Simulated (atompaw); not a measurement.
# Ga: generating and testing a PAW (atompaw) potential

Aim: build the potential from the settings below, then test how well it stands in for the atom: scattering, ghost states and the plane-wave cutoff that it needs.

The numbers are computed with atompaw 4.2.0.5 (LDA (PW92), scalar-relativistic, spin-unpolarised reference atom).

### Step 1. Settings

Typed settings, in words:

* element: gallium (Ga, Z = 31)
* type: PAW
* frozen core: [Ar]
* valence charge: 13
* reference configuration: 3d10 4s2 4p1
* partial waves: 4s (bound): rc 2.35 bohr; 4s channel at 2.4 Ry: rc 1.45 bohr; 4p (bound): rc 2.35 bohr; 4p channel at 0.1 Ry: rc 2.35 bohr; 3d (bound): rc 1.55 bohr; 3d channel at 0.05 Ry: rc 1.55 bohr
* local potential: ultrasoft scheme with l = 3 at 0 Ry, radius 1.22 bohr
* core correction: smooth core density matched at 1.40 bohr
* augmentation charge: besselshape compensation charge, radius 1.75 bohr; PAW radius 2.35 bohr; waves and projectors: custom rrkj vanderbiltortho

An earlier all-electron run gives the scale for the radii.

All-electron outer shells of the reference configuration (LDA (PW92), scalar-relativistic, ld1.x):

```
shell  level (eV)  outermost node (bohr)  outermost maximum (bohr)
   3s     -147.44                   0.27                      0.56
   3p      -98.66                   0.24                      0.56
   3d      -19.41                      –                      0.53
   4s       -9.17                   0.81                      1.87
   4p       -2.73                   0.87                      2.53
```

### Step 2. Generation

Ga.input

```
Ga 31
LDA-PW scalarrelativistic loggrid 1500 logderivrange -3 5 201
4 4 3 0 0 0
4 1 1
0 0 0
c
c
c
v
c
c
v
v
2
2.35 1.75 1.22 1.40
y
2.4
n
y
0.1
n
y
0.05
n
custom rrkj vanderbiltortho besselshape
3 0 ultrasoft
2.35
1.45
2.35
2.35
1.55
1.55
PWSCFOUT
UPFDX 0.0125d0 UPFXMIN -7.d0 UPFZMESH 31.d0
END
```

Started as:

```
atompaw < Ga.input > Ga.log
```

The output, the file Ga (summary file):

```text
 Completed calculations for Ga (AE)

 Exchange-correlation type: LDA, Perdew-Wang correlation

 Radial integration grid is logarithmic 
 r0 =   2.7104631E-04 h =   8.4024356E-03   n =      1500 rmax =   8.0000000E+01

 Scalar relativistic calculation

 AEatom converged in  46 iterations
   nz     =  31.00
   delta  =       9.707675612396E-16

 All Electron Orbital energies:         
  n  l      occupancy      energy
  1  0      2.0000000E+00 -7.5047108E+02
  2  0      2.0000000E+00 -9.2612684E+01
  3  0      2.0000000E+00 -1.0836287E+01
  4  0      2.0000000E+00 -6.7400126E-01
  2  1      6.0000000E+00 -8.0716808E+01
  3  1      6.0000000E+00 -7.2513221E+00
  4  1      1.0000000E+00 -2.0087905E-01
  3  2      1.0000000E+01 -1.4263954E+00

 Total energy
   Total                    :    -3882.24393082663619

 ---
 Completed calculations for Ga (SC)

 Exchange-correlation type: LDA, Perdew-Wang correlation

 Radial integration grid is logarithmic 
 r0 =   2.7104631E-04 h =   8.4024356E-03   n =      1500 rmax =   8.0000000E+01

 Scalar relativistic calculation

 SCatom converged in   2 iterations
   nz     =  31.00
   delta  =       3.955034725459E-17

 Valence Electron Orbital energies:         
  n  l      occupancy      energy
   4  0      2.0000000E+00 -6.7400126E-01
   4  1      1.0000000E+00 -2.0087905E-01
   3  2      1.0000000E+01 -1.4263954E+00

 Total energy
   Total                    :    -3882.24393083119139
   Valence                  :     -272.10813411658319

 PAW parameters: 
       lmax =            2
         rc =    2.3662229315397938     
        irc =         1081
   rc_shape =    1.7632709440535985     
    rc_vloc =    1.2285061829918178     
    rc_core =    1.4053208903079972     
   Vloc: Non norm-conserving form with l= 3;e=   0.0000E+00
   Projector type: RRKJ pseudization + Vanderbilt ortho.
   Bessel compensation charge shape zeroed at   1.7633E+00

 Number of basis functions     6
 No.   n  nodes  l      Energy         Cp coeff         Occ
  1    4    3    0   -0.6740013E+00  0.4482217E+01  0.2000000E+01
  2  999    4    0    0.2400000E+01  0.2648931E+01  0.0000000E+00
  3    4    2    1   -0.2008790E+00  0.3215451E+04  0.1000000E+01
  4  999    3    1    0.1000000E+00  0.7016774E+03  0.0000000E+00
  5    3    0    2   -0.1426395E+01 -0.1369621E+01  0.1000000E+02
  6  999    1    2    0.5000000E-01 -0.6829639E+00  0.0000000E+00

 Eigenvalues of overlap operator (in the basis of projectors):
    1        6.42044504E-02
    2        6.94482320E-01
    3        8.15080333E-01
    4        6.20386037E+01
    5        9.35186128E+02
    6        1.90185034E+03

 Orbital leakage outside PAW augmentation regions
   orb  is_core?  %out_of_sphere
   1 0    T           0.00
   2 0    T           0.00
   3 0    T           0.00
   4 0    F          41.93
   2 1    T          -0.00
   3 1    T           0.01
   4 1    F          72.50
   3 2    F           0.96

 Summary of PAW energies
   Total valence energy     :   -272.10813975507597
   Smooth energy            :     28.52835969077635
   One center               :   -300.63649944585234
   Smooth kinetic           :     29.48818577420613
   Vloc energy              :     -6.27341662603270
   Smooth exch-corr         :     -8.38186092417958
   One-center xc            :   -136.82869437926831
```

It took 7.5 s on 1 thread of Intel Xeon Platinum 8488C, shared host.

All-electron and pseudo partial waves u(r) = r·R(r), from the program's wave files:

```
r (bohr)    4s AE   4s PS    4p AE   4p PS
   0.090   0.1034  0.0683   0.1192  0.0028
   0.181   0.1697  0.1367   0.0756  0.0113
   0.271  -0.0288  0.2029  -0.0543  0.0250
   0.362  -0.2225  0.2677  -0.1597  0.0438
   0.452  -0.3122  0.3292  -0.2073  0.0669
   0.542  -0.3040  0.3874  -0.2049  0.0938
   0.633  -0.2281  0.4425  -0.1675  0.1241
   0.723  -0.1168  0.4928  -0.1104  0.1565
   0.813   0.0083  0.5386  -0.0436  0.1905
   0.904   0.1345  0.5802   0.0270  0.2258
   0.994   0.2508  0.6164   0.0956  0.2607
   1.085   0.3556  0.6479   0.1614  0.2955
   1.175   0.4447  0.6741   0.2214  0.3288
   1.265   0.5192  0.6955   0.2759  0.3604
   1.356   0.5801  0.7122   0.3252  0.3904
   1.446   0.6275  0.7243   0.3682  0.4177
   1.537   0.6635  0.7322   0.4063  0.4428
   1.627   0.6887  0.7360   0.4389  0.4651
   1.717   0.7050  0.7362   0.4667  0.4848
   1.808   0.7137  0.7330   0.4905  0.5023
   1.898   0.7156  0.7267   0.5100  0.5172
   1.988   0.7120  0.7177   0.5259  0.5298
   2.079   0.7037  0.7061   0.5387  0.5405
   2.169   0.6917  0.6925   0.5484  0.5490
   2.260   0.6764  0.6765   0.5556  0.5557
   2.350   0.6588  0.6588   0.5603  0.5603
```

### Step 3. Does it scatter like the atom?

Taken from the files of the generation run. The phase is arctan(r·u′/u) with u = r·R, unwrapped, with energies in Ry. A pole is an energy at which the radial function vanishes at the test radius. The pseudo phase is shifted by a multiple of π to meet the all-electron one at the reference energy. Levels narrower than the energy grid can be missing from the poles. The last column is the largest difference on the grid between −1 and +1 Ry.

```tsv
channel	radius (bohr)	reference (Ry)	poles AE	poles PS	window around the reference with phases within 0.05 rad (Ry)	largest difference near zero (rad)
s	2.37	-0.67	0.98	0.98	the whole range	0.000
p	2.37	-0.20	2.20	2.18	below 4.0	0.000
d	2.37	-1.43	-1.36, 4.38	-1.36, 4.28	the whole range	0.000
```

Phases (rad) along the scan:

```
E (Ry)    d AE    d PS    p AE    p PS
 -3.00   1.330   1.330   1.294   1.294
 -2.52   1.304   1.304   1.262   1.261
 -2.04   1.260   1.259   1.215   1.214
 -1.56   0.950   0.950   1.142   1.141
 -1.08  -1.804  -1.804   1.012   1.012
 -0.60  -1.894  -1.894   0.725   0.725
 -0.12  -1.977  -1.977  -0.022  -0.022
  0.36  -2.101  -2.101  -0.905  -0.905
  0.84  -2.337  -2.338  -1.270  -1.270
  1.32  -2.886  -2.889  -1.429  -1.429
  1.80  -3.750  -3.757  -1.518  -1.520
  2.28  -4.241  -4.248  -1.580  -1.582
  2.76  -4.456  -4.462  -1.629  -1.634
  3.24  -4.570  -4.576  -1.674  -1.685
  3.72  -4.642  -4.650  -1.721  -1.748
  4.20  -4.695  -4.704  -1.776  -1.853
  4.68  -4.739  -4.751  -1.851  -2.187
```

### Step 4. Plane-wave convergence, by spherical Bessel functions

This step uses the generator's waves and projectors in a separate script. Basis: spherical Bessel functions vanishing at 20 bohr, q² up to the cutoff; potential fixed at the reference.

All-electron valence levels (Ry): 4s -0.6740, 4p -0.2009, 3d -1.4264. The lowest levels of each channel (Ry) by cutoff; the last column sums, over occupied levels, occupation times the distance from the level at 400 Ry. A positive value at high cutoff is not a bound level.

```
cutoff (Ry)      s #1     s #2     p #1     d #1    f #1  Σ f·Δε (mRy)
          8   -0.6739  -0.0261  -0.2002  -0.2545  0.1046       11720.4
         12   -0.6740  -0.0262  -0.2008  -0.8486  0.1046        5778.7
         21   -1.5634  -0.6740  -0.2009  -1.3247  0.1046        1017.3
         30   -8.3686  -0.6740  -0.2009  -1.4047  0.1046         217.4
         45  -13.8322  -0.6740  -0.2009  -1.4256  0.1046           8.5
         55  -14.3561  -0.6740  -0.2009  -1.4259  0.1046           4.9
         80  -14.4559  -0.6740  -0.2009  -1.4263  0.1046           0.7
        100  -14.4622  -0.6740  -0.2009  -1.4264  0.1046           0.4
        400  -14.4639  -0.6740  -0.2009  -1.4264  0.1046           0.0
```

The sum stays within 10 mRy from 45 Ry and within 1 mRy from 80 Ry. The sum leaves out empty levels, which can need more. Ghost test: ghost state, bound below the all-electron valence or empty levels of the same l: s at -196.8 eV.

### Step 5. Summary of results

| quantity | value |
| --- | --- |
| cutoffs for 10 and 1 mRy, occupied levels | 45 Ry and 80 Ry |
| bound ghosts | s at -196.79 eV |
| largest phase difference near zero energy, channels read | 0.000 rad |
| lowest eigenvalue of the overlap (Bessel basis) | 0.039 (s) |
| share of valence orbitals outside the PAW sphere | 4s 42 %, 4p 72 %, 3d 1 % |
| UPF file | written |

**Reading.** A bound ghost (s) makes it unfit for use: electrons can fall into a state that the atom doesn't have. By its cutoff, 45 Ry for the looser tolerance, it is of middling hardness. The slowest occupied level is 3d: taken alone it needs 45 Ry to come within 1 mRy, against 8 Ry for 4p. Near zero energy the phases of the channels with partial waves agree within 0.001 rad. All of this concerns the isolated atom, not yet a solid.
